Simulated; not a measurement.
**PbSe (NiAs type): Wannier inputs, tried as typed**

Which of these Wannier inputs for PbSe (NiAs type) end well? Each is run as it stands.

Computed with an electronic-structure code (plane waves, PAW; the settings change from run to run, as each input shows, unless a step's input says otherwise).

## Step 1: The system as given

Symmetry: P6_3/mmc, No. 194, hexagonal system. The conventional cell has a = 4.274 Å, b = 4.274 Å, c = 7.555 Å, α = 90.00°, β = 90.00°, γ = 120.00°. Pb (site symmetry -3m) has 6 Se at 3.11 Å as nearest neighbours. Se (site symmetry -6m2) has 6 Pb at 3.11 Å as nearest neighbours.

Coordinates:

```
CELL_PARAMETERS angstrom
4.27355 0.00000 0.00000
-2.13677 3.70100 0.00000
0.00000 0.00000 7.55503
ATOMIC_POSITIONS crystal
Pb 0.00000 0.00000 0.00000
Pb 0.00000 0.00000 0.50000
Se 0.33333 0.66667 0.25000
Se 0.66667 0.33333 0.75000
```

Cell and atoms come from an earlier r2SCAN relaxation.

## Step 2: Run 1

input.yaml

```yaml
crystal:
  lattice:
    - [4.2735454783, 0.0, 0.0]
    - [-2.1367727392, 3.7009989484, 0.0]
    - [0.0, 0.0, 7.5550281194]
  atoms:
    - { symbol: Pb, position: [0.0, 0.0, 0.0] }
    - { symbol: Pb, position: [0.0, 0.0, 0.5] }
    - { symbol: Se, position: [0.3333333333, 0.6666666667, 0.25] }
    - { symbol: Se, position: [0.6666666667, 0.3333333333, 0.75] }
kpoints:
  mp_grid: { grid: [6, 6, 4] }
  band_path:
    path:
      - [[0.0, 0.0, 0.0], [0.5, -3.622295653405e-17, 2.07446067572e-19], [0.3333333333333, 0.3333333333333, 4.148921351408e-19], [0.0, 0.0, 0.0], [-1.554280622351e-47, -8.486155966571e-36, 0.5], [0.5, -3.617304277746e-17, 0.5], [0.3333333333333, 0.3333333333333, 0.5], [-1.554280622351e-47, -8.486155966571e-36, 0.5]]
      - [[0.5, -3.617304277746e-17, 0.5], [0.5, -3.622295653405e-17, 2.07446067572e-19]]
      - [[0.3333333333333, 0.3333333333333, 0.5], [0.3333333333333, 0.3333333333333, 4.148921351408e-19]]
    npoints: 10
hamiltonian:
  xc: pbe
scf:
  occupations: { method: fermi_dirac, width: 0.02 }
  n_extra_bands: 8
output:
  forces: false
  stress: false
  eigenvalues: true
  wannier:
    kmesh: [6, 6, 2]
    projections: [{ species: Pb, l: s, shell: 6 }, { species: Se, l: p, shell: 4 }]
    minimise: true
    write_hr: true
    conv_tol: 1.0e-08
    max_iter: 3000
    disentanglement: { window: [-1.29, 20.74], frozen_window: [1.71, 9.54] }
```

Run with:

```sh
> dft run input.yaml --threads 4 --pin off --max-ram 3686MiB --backend cpu --events-out ev --progress --plain --runs-dir out
```

The log of the run:

```text
Warning: RAYON_NUM_THREADS=4 ignored (pool sized by the plan → 4); use --threads N
scf.n_extra_bands = 8 over 30 filled bands (N_el = 60.0): the run solves 38 bands
Engine: dft, x86_64-unknown-linux-gnu
Pseudopotentials: kind: paw
Pseudopotential: Pb, paw, valence charge 14, recommended cutoff 420 eV (normal), Pb.paw
Pseudopotential: Se, paw, valence charge 16, recommended cutoff 420 eV (normal), Se.paw
Functional definition: PBE
  parameter kappa = 0.804
  parameter beta = 0.06672455060314922
  exchange = pbe_x(kappa = kappa, mu = beta*pi^2/3)
  correlation = pbe_c(beta = beta)
Crystal: 4 atoms, lattice volume = 119.493 Å³
Basis set: ecut = 420 eV, 2335 PW (Γ)
Bands: 38, of which v1, the nominal top of the filled ones, is band 30 counted from 1 (29 counted from 0)
Symmetry: 24 space group operations
Space group: P63/mmc (ITA 194), of the structure as read, at distance tolerance 4.9e-5 Å
k-points: 21 of 144
Non-local potential: Pb, projectors of the file, l = 0: 2, l = 1: 2, l = 2: 2, l = 3: 2
Non-local potential: Se, projectors of the file, l = 0: 2, l = 1: 2, l = 2: 3, l = 3: 1
PAW form: soft (Blöchl's): semilocal exchange-correlation on the pseudo side does not see the compensation charge
PAW one-centre angular grid: Pb, 590 points (default); XC on 64 Gauss nodes
PAW one-centre angular grid: Se, 590 points (default); XC on 64 Gauss nodes
Initial density: superposition of atomic densities (neutral atoms: chi_scale 0, normalization atom), corrected by the library's trained network
Initial wavefunctions: pseudopotential atomic-orbital guess
Functional: x = pbe(κ = 0.804, μ = 0.2195149727645171), c = pbe(β = 0.06672455060314922)
SCF iter   1: F=—  HF=-34753.046869 eV  |F-HF|=—  |Δ(HF+E_count)|=         —  Δρ=8.03e-4  dr2=5.77e-4  ethr=1.77e-3  ⟨swp⟩=7.7  Hψ=3408  notcnv=0  defer=1
preconditioner: auto → LDOS  [metal: Δε(μ)=0.034 eV  Ē_g=15.179 eV  σ=0.020 eV  W_gap=0.39  n_scr=34 (ndim 8)  ℏωp=21.5 eV  f_vac=0.040  D(μ)=0.73/eV (n_scr^D=2)  β→1.0]
SCF iter   2: F=—  HF=-34753.045432 eV  |F-HF|=—  |Δ(HF+E_count)|=   1.44e-3  Δρ=4.65e-4  dr2=2.14e-4  ethr=9.61e-7  ⟨swp⟩=2.3  Hψ=1744  notcnv=0  defer=37
SCF iter   3: F=—  HF=-34753.045306 eV  |F-HF|=—  |Δ(HF+E_count)|=   1.26e-4  Δρ=8.20e-5  dr2=6.51e-6  ethr=3.56e-7  ⟨swp⟩=2.0  Hψ=1392  notcnv=0  defer=37
SCF iter   4: F=—  HF=-34753.045315 eV  |F-HF|=—  |Δ(HF+E_count)|=   9.52e-6  Δρ=2.52e-5  dr2=1.08e-6  ethr=1.09e-8  ⟨swp⟩=2.0  Hψ=1392  notcnv=0  defer=37
SCF iter   5: F=—  HF=-34753.045316 eV  |F-HF|=—  |Δ(HF+E_count)|=   2.81e-7  Δρ=6.95e-6  dr2=1.05e-7  ethr=1.80e-9  ⟨swp⟩=2.6  Hψ=1379  notcnv=0  defer=37
SCF iter   6: F=-34753.045316 eV  HF=-34753.045316 eV  |F-HF|=2.47e-9  |Δ(HF+E_count)|=   2.26e-8  Δρ=1.78e-6  dr2=3.65e-9  ethr=1.67e-10  ⟨swp⟩=7.7  Hψ=2451  notcnv=0
SCF 1 converged in 6 iterations: F = -34753.045316 eV  dr2 = 3.65e-9
NSCF: frozen V_eff on 93 k-points
NSCF: frozen V_eff on 18 k-points
WARN: eigensolver did not converge in 2 slots of this pass, the one above among them; of largest residual over every band (k=0): 1 band(s) unlocked (lowest unlocked band 37, counted from 0; max residual 3.42e-6 eV among the unlocked bands, 3.42e-6 eV over every band); of lowest unlocked band (k=0): band 37
the Wannier pass solved 18 of the 72 points of its mesh, and has the states at the others by symmetry: states obtained by the crystal's operations at points that were solved too leave a residual of 4.36e-13 eV (read by the count's bands and the next), within 8.33e-6 eV
NSCF: frozen V_eff on 18 k-points
the Wannier pass solved 18 of the 72 points of its mesh, and has the states at the others by symmetry: states obtained by the crystal's operations at points that were solved too leave a residual of 2.88e-13 eV (read by the count's bands and the next), within 8.33e-6 eV
NSCF: frozen V_eff on 18 k-points
the Wannier pass solved 18 of the 72 points of its mesh, and has the states at the others by symmetry: states obtained by the crystal's operations at points that were solved too leave a residual of 3.40e-13 eV (read by the count's bands and the next), within 8.33e-6 eV
SCF converged after 6 iterations
Free energy (F): -34753.045316 eV
Harris-Foulkes:  -34753.045316 eV  (|F-HF|=2.47e-9)
Internal energy: -34753.044429 eV  (E = F + TS)
E sigma→0 (E₀):  -34753.044872 eV
Entropy (-TS):   -0.000887 eV (-0.222 meV/atom)
Fermi energy:    8.715863 eV
--- Per-component energies (eV) ---
  E_band       = -882.297052
  E_kinetic    = 810.636434
  E_local      = -7215.139448  (includes V_loc(G=0)·N_el)
  E_nonlocal   = -491.886415
  E_hartree    = 3349.915762
  E_xc         = -650.829060
  E_vxc        = -461.934246  (∫ρ·V_xc dr)
  E_paw        = -24629.218687  (= ΣΔE_a)
  E_vpaw       = -223.799384  (= ΣTr[D̂ρ^β])
  E_aug_tail   = -0.000987  (compensation charges beyond the density's cutoff)
  E_ewald      = -5926.522028
  E_smearing   = -0.000887  (= −TS)
  E_closure    = 0.000000  (closes the sum)
  Σ components = -34753.045316   (vs F -34753.045316, Δ=0.00e0)
--- Band table (eV; the first three rows and the last of 21) ---
  k-point 0: bands = ["-38.7008", "-38.7007", "-38.6952", "-38.6952", "-38.6951", "-38.6951", "-38.6731", "-38.6731", "-38.6731", "-38.6731", "-8.5123", "-8.4692", "-8.4692", "-8.4546", "-8.4546", "-8.4441", "-8.4441", "-8.4012", "-8.4012", "-8.3877", "-4.9042", "-4.0011", "-0.3682", "1.7837", "6.2939", "6.8180", "6.8180", "7.2750", "7.2750", "8.6486", "8.8393", "11.5652", "11.5652", "11.6650", "11.6650", "13.8569", "13.9353", "15.6715"]
  k-point 1: bands = ["-38.7008", "-38.7007", "-38.6952", "-38.6952", "-38.6951", "-38.6951", "-38.6731", "-38.6731", "-38.6731", "-38.6731", "-8.4939", "-8.4662", "-8.4662", "-8.4562", "-8.4562", "-8.4388", "-8.4388", "-8.4081", "-8.4081", "-8.4058", "-4.8025", "-4.1774", "-0.0432", "1.4512", "6.5394", "6.8856", "6.8856", "7.2096", "7.2096", "7.8599", "9.7946", "11.5272", "11.5272", "11.5859", "11.5859", "12.4773", "14.7637", "16.1394"]
  k-point 2: bands = ["-38.7007", "-38.7007", "-38.6951", "-38.6951", "-38.6951", "-38.6951", "-38.6731", "-38.6731", "-38.6731", "-38.6731", "-8.4606", "-8.4606", "-8.4606", "-8.4606", "-8.4497", "-8.4497", "-8.4241", "-8.4241", "-8.4241", "-8.4241", "-4.5243", "-4.5243", "0.7001", "0.7001", "7.0486", "7.0486", "7.0486", "7.0486", "7.1192", "7.1192", "11.0366", "11.0366", "11.5019", "11.5019", "11.5019", "11.5019", "15.8771", "15.8771"]
  k-point 20: bands = ["-38.7007", "-38.7007", "-38.6952", "-38.6952", "-38.6952", "-38.6952", "-38.6731", "-38.6731", "-38.6731", "-38.6731", "-8.4876", "-8.4876", "-8.4516", "-8.4516", "-8.4332", "-8.4332", "-8.4299", "-8.4299", "-8.4255", "-8.4255", "-3.6356", "-3.6356", "0.2463", "0.2463", "4.3640", "4.3640", "6.5325", "6.5325", "6.7426", "6.7426", "9.0597", "9.0597", "12.2310", "12.2310", "13.8024", "13.8024", "15.8048", "15.8048"]
Error: a combination of the trial orbitals is all but absent from the optimal subspace at ik = 0: its weight there is 1.8e-15 of the largest combination's or less, which the computation cannot tell from zero, so that the projections give no starting gauge (the trial orbitals are those of output.wannier.projections, and ik = 0 is k-point 1 of the .win and .amn files); move output.wannier.disentanglement.frozen_window, whose bands are always kept in the subspace
```

It took 12 s on 4 threads of Intel Xeon Platinum 8259CL at 2.50GHz (Skylake/Cascade Lake), shared host; peak memory 0.65 GiB.

**Diagnosis.** The run stopped with an error. Some combination of the trial orbitals has almost no weight, at one k point, in the states chosen from the window. Cure: choose trial orbitals that match the bands, or move the windows as the message advises.

## Step 3: Run 2

input.yaml, as its differences from that of step 2:

```diff
@@ -19,3 +19,3 @@
 hamiltonian:
-  xc: pbe
+  xc: r2scan
 scf:
@@ -34,2 +34,2 @@
     max_iter: 3000
-    disentanglement: { window: [-1.29, 20.74], frozen_window: [1.71, 9.54] }
+    disentanglement: { window: [-1.29, 20.82], frozen_window: [1.71, 9.62] }
```

Run with:

```sh
> dft run input.yaml --threads 4 --pin off --max-ram 3686MiB --backend cpu --events-out ev --progress --plain --runs-dir out
```

The log of the run:

```text
Warning: RAYON_NUM_THREADS=4 ignored (pool sized by the plan → 4); use --threads N
scf.n_extra_bands = 8 over 30 filled bands (N_el = 60.0): the run solves 38 bands
[... 2 set-up lines as earlier in the session ...]
Pseudopotential: Pb, paw, valence charge 14, recommended cutoff 500 eV (meta_gga), Pb.paw
Pseudopotential: Se, paw, valence charge 16, recommended cutoff 500 eV (meta_gga), Se.paw
Functional definition: r2SCAN
  parameter k0 = 0.174
  parameter k1 = 0.065
  parameter a1 = 4.9479
  exchange = r2scan_x(k0 = k0, k1 = k1, a1 = a1)
  correlation = r2scan_c
Crystal: 4 atoms, lattice volume = 119.493 Å³
Basis set: ecut = 500 eV, 3045 PW (Γ), exchange–correlation on 128×128×240 points (64 copies of the dense FFT grid, shifted against one another)
Bands: 38, of which v1, the nominal top of the filled ones, is band 30 counted from 1 (29 counted from 0)
[... 2 set-up lines as earlier in the session ...]
k-points: 21 of 144
[... 3 set-up lines as earlier in the session ...]
PAW frozen core: Pb, regenerated for the run's functional (the file was generated under x = pbe(κ = 0.804, μ = 0.2195149727645171), c = pbe(β = 0.06672455060314922))
PAW frozen core: Se, regenerated for the run's functional (the file was generated under x = pbe(κ = 0.804, μ = 0.2195149727645171), c = pbe(β = 0.06672455060314922))
PAW one-centre angular grid: Pb, 590 points (default); XC on 160 Gauss nodes
PAW one-centre angular grid: Se, 590 points (default); XC on 160 Gauss nodes
[... 2 set-up lines as earlier in the session ...]
Functional: x = r2scan, c = r2scan; τ floored in thin density (d = 2e-4 eV/Å³)
SCF iter   1: F=—  HF=-34800.449711 eV  |F-HF|=—  |Δ(HF+E_count)|=         —  Δρ=6.12e-3  dr2=5.66e-2  dr2_τ=7.45e-3  ethr=1.77e-3  ⟨swp⟩=8.0  Hψ=3588  notcnv=0
preconditioner: auto → Resta (q_TF=auto, 2.432 Å⁻¹)  ε∞=2.8  [insulator: Δε(μ)=0.135 eV  Ē_g=15.984 eV  σ=0.020 eV  W_gap=0.93  n_scr=34 (ndim 8)  ℏωp=21.5 eV  f_vac=0.038  D(μ)=0.05/eV (n_scr^D=0)  ε∞_Penn≈2.8]
SCF iter   2: F=—  HF=-34800.445256 eV  |F-HF|=—  |Δ(HF+E_count)|=   4.45e-3  Δρ=2.39e-3  dr2=7.96e-3  dr2_τ=4.39e-4  ethr=9.43e-5  ⟨swp⟩=3.0  Hψ=1718  notcnv=0  defer=37
SCF iter   3: F=—  HF=-34800.444902 eV  |F-HF|=—  |Δ(HF+E_count)|=   3.54e-4  Δρ=7.46e-4  dr2=8.07e-4  dr2_τ=1.91e-5  ethr=1.33e-5  ⟨swp⟩=2.0  Hψ=1288  notcnv=0  defer=37
SCF iter   4: F=—  HF=-34800.445101 eV  |F-HF|=—  |Δ(HF+E_count)|=   2.00e-4  Δρ=3.02e-4  dr2=7.12e-5  dr2_τ=3.06e-6  ethr=1.35e-6  ⟨swp⟩=2.5  Hψ=1210  notcnv=0  defer=37
SCF iter   5: F=—  HF=-34800.445150 eV  |F-HF|=—  |Δ(HF+E_count)|=   4.85e-5  Δρ=5.87e-5  dr2=3.58e-6  dr2_τ=1.12e-7  ethr=1.19e-7  ⟨swp⟩=2.7  Hψ=1303  notcnv=0  defer=37
SCF iter   6: F=—  HF=-34800.445152 eV  |F-HF|=—  |Δ(HF+E_count)|=   2.24e-6  Δρ=9.93e-6  dr2=1.32e-7  dr2_τ=7.02e-9  ethr=5.97e-9  ⟨swp⟩=2.0  Hψ=981  notcnv=0  defer=37
SCF iter   7: F=-34800.445152 eV  HF=-34800.445152 eV  |F-HF|=1.05e-9  |Δ(HF+E_count)|=   1.47e-7  Δρ=3.37e-6  dr2=1.37e-8  dr2_τ=2.00e-10  ethr=1.67e-10  ⟨swp⟩=7.5  Hψ=2530  notcnv=0
SCF 1 converged in 7 iterations: F = -34800.445152 eV  dr2 = 1.37e-8
NSCF: frozen V_eff on 93 k-points
NSCF: frozen V_eff on 18 k-points
WARN: eigensolver did not converge in 2 slots of this pass, the one above among them; of largest residual over every band (k=0): 1 band(s) unlocked (lowest unlocked band 37, counted from 0; max residual 1.00e-4 eV among the unlocked bands, 1.00e-4 eV over every band); of lowest unlocked band (k=0): band 37
the Wannier pass solved 18 of the 72 points of its mesh, and has the states at the others by symmetry: states obtained by the crystal's operations at points that were solved too leave a residual of 2.75e-13 eV (read by the count's bands and the next), within 8.33e-6 eV
NSCF: frozen V_eff on 18 k-points
the Wannier pass solved 18 of the 72 points of its mesh, and has the states at the others by symmetry: states obtained by the crystal's operations at points that were solved too leave a residual of 4.68e-13 eV (read by the count's bands and the next), within 8.33e-6 eV
NSCF: frozen V_eff on 18 k-points
the Wannier pass solved 18 of the 72 points of its mesh, and has the states at the others by symmetry: states obtained by the crystal's operations at points that were solved too leave a residual of 5.18e-13 eV (read by the count's bands and the next), within 8.33e-6 eV
SCF converged after 7 iterations
Free energy (F): -34800.445152 eV
Harris-Foulkes:  -34800.445152 eV  (|F-HF|=1.05e-9)
Internal energy: -34800.445004 eV  (E = F + TS)
E sigma→0 (E₀):  -34800.445078 eV
Entropy (-TS):   -0.000148 eV (-0.037 meV/atom)
Fermi energy:    8.759903 eV
--- Per-component energies (eV) ---
  E_band       = -924.966628
  E_kinetic    = 810.082574
  E_local      = -7222.347147  (includes V_loc(G=0)·N_el)
  E_nonlocal   = -489.559061
  E_hartree    = 3355.890068
  E_xc         = -614.437009
  E_vxc        = -502.690533  (∫ρ·V_xc dr)
  E_paw        = -24711.953496  (= ΣΔE_a)
  E_vpaw       = -263.609545  (= ΣTr[D̂ρ^β])
  E_aug_tail   = -0.000370  (compensation charges beyond the density's cutoff)
  E_vtau       = 31.377795  (kinetic-family band-sum trace: ∫τ·v_τ [+ j·A + Jᵃ·Aᵃ] dr)
  E_ewald      = -5926.522028
  E_core_change = -1.598536  (= ΣΔE_core)
  E_smearing   = -0.000148  (= −TS)
  E_closure    = -0.000000  (closes the sum)
  Σ components = -34800.445152   (vs F -34800.445152, Δ=0.00e0)
--- Band table (eV; the first three rows and the last of 21) ---
  k-point 0: bands = ["-39.6394", "-39.6393", "-39.6349", "-39.6349", "-39.6349", "-39.6349", "-39.6136", "-39.6136", "-39.6136", "-39.6136", "-9.3554", "-9.3044", "-9.3044", "-9.2890", "-9.2890", "-9.2828", "-9.2828", "-9.2389", "-9.2389", "-9.2318", "-5.5885", "-4.6508", "-0.7904", "1.5654", "5.9918", "6.5352", "6.5352", "7.0009", "7.0009", "8.7068", "8.8177", "11.6704", "11.6704", "11.7602", "11.7602", "14.0481", "14.2205", "15.9888"]
  k-point 1: bands = ["-39.6394", "-39.6394", "-39.6349", "-39.6349", "-39.6349", "-39.6349", "-39.6136", "-39.6136", "-39.6136", "-39.6136", "-9.3371", "-9.3010", "-9.3010", "-9.2906", "-9.2906", "-9.2775", "-9.2775", "-9.2498", "-9.2460", "-9.2460", "-5.4827", "-4.8335", "-0.4433", "1.1886", "6.2883", "6.6038", "6.6038", "6.9339", "6.9339", "7.8008", "9.8783", "11.6307", "11.6307", "11.6831", "11.6831", "12.6659", "15.0607", "16.3780"]
  k-point 2: bands = ["-39.6394", "-39.6394", "-39.6349", "-39.6349", "-39.6349", "-39.6349", "-39.6136", "-39.6136", "-39.6136", "-39.6136", "-9.2951", "-9.2951", "-9.2951", "-9.2951", "-9.2933", "-9.2933", "-9.2626", "-9.2626", "-9.2626", "-9.2626", "-5.1935", "-5.1935", "0.3593", "0.3593", "6.7695", "6.7695", "6.7695", "6.7695", "6.9654", "6.9654", "11.1785", "11.1785", "11.6023", "11.6023", "11.6023", "11.6023", "16.2187", "16.2187"]
  k-point 20: bands = ["-39.6393", "-39.6393", "-39.6349", "-39.6349", "-39.6349", "-39.6349", "-39.6135", "-39.6135", "-39.6135", "-39.6135", "-9.3274", "-9.3274", "-9.2886", "-9.2886", "-9.2705", "-9.2705", "-9.2695", "-9.2695", "-9.2673", "-9.2673", "-4.2630", "-4.2630", "-0.1370", "-0.1370", "4.0566", "4.0566", "6.3203", "6.3203", "6.4565", "6.4565", "9.1451", "9.1451", "12.3699", "12.3699", "14.0323", "14.0323", "16.0382", "16.0382"]
Error: a combination of the trial orbitals is all but absent from the optimal subspace at ik = 0: its weight there is 1.8e-15 of the largest combination's or less, which the computation cannot tell from zero, so that the projections give no starting gauge (the trial orbitals are those of output.wannier.projections, and ik = 0 is k-point 1 of the .win and .amn files); move output.wannier.disentanglement.frozen_window, whose bands are always kept in the subspace
```

Run time: 18 s. Hardware: 4 threads of Intel Xeon Platinum 8259CL at 2.50GHz (Skylake/Cascade Lake), shared host; peak memory 0.86 GiB.

**Diagnosis.** It ended in an error. Some combination of the trial orbitals has almost no weight, at one k point, in the states chosen from the window. Cure: choose trial orbitals that match the bands, or move the windows as the message advises.

## Step 4: Run 3

input.yaml, as its differences from that of step 3:

```diff
@@ -19,6 +19,6 @@
 hamiltonian:
-  xc: r2scan
+  xc: pbe
 scf:
   occupations: { method: fermi_dirac, width: 0.02 }
-  n_extra_bands: 8
+  n_extra_bands: 16
 output:
@@ -29,3 +29,7 @@
     kmesh: [6, 6, 2]
-    projections: [{ species: Pb, l: s, shell: 6 }, { species: Se, l: p, shell: 4 }]
+    projections:
+      - { species: Se, l: s, shell: 4 }
+      - { species: Se, l: p, shell: 4 }
+      - { species: Pb, l: s, shell: 6 }
+      - { species: Pb, l: p, shell: 6 }
     minimise: true
@@ -33,3 +37,3 @@
     conv_tol: 1.0e-08
-    max_iter: 3000
-    disentanglement: { window: [-1.29, 20.82], frozen_window: [1.71, 9.62] }
+    max_iter: 3
+    disentanglement: { window: [-17.29, 24.74], frozen_window: [0.71, 10.24] }
```

Run with:

```sh
> dft run input.yaml --threads 4 --pin off --max-ram 3686MiB --backend cpu --events-out ev --progress --plain --runs-dir out
```

The log of the run:

```text
Error: invalid value for `output.wannier.max_iter`: must be ≥ 5; got 3
```

It took 0.09 s on 4 threads of Intel Xeon Platinum 8259CL at 2.50GHz (Skylake/Cascade Lake), shared host; peak memory 0.12 GiB.

The program refused the input. The last message names the cause.

## Step 5: Summary

| run | settings | ended | fault | time |
| --- | --- | --- | --- | --- |
| 1 | PBE, 8 functions, 6×6×2, window -1.29 to 20.74 eV, frozen 1.71 to 9.54 eV | stopped by an error | some combination of the trial orbitals has almost no weight, at one k point, in the states chosen from the window | 12 s |
| 2 | r2SCAN, 8 functions, 6×6×2, window -1.29 to 20.82 eV, frozen 1.71 to 9.62 eV | stopped by an error | some combination of the trial orbitals has almost no weight, at one k point, in the states chosen from the window | 18 s |
| 3 | PBE, 16 functions, 6×6×2, window -17.29 to 24.74 eV, frozen 0.71 to 10.24 eV | refused | see the message | 0.09 s |

2 stopped by an error, 1 refused. No run passed without a fault or warning, so no result is quoted.
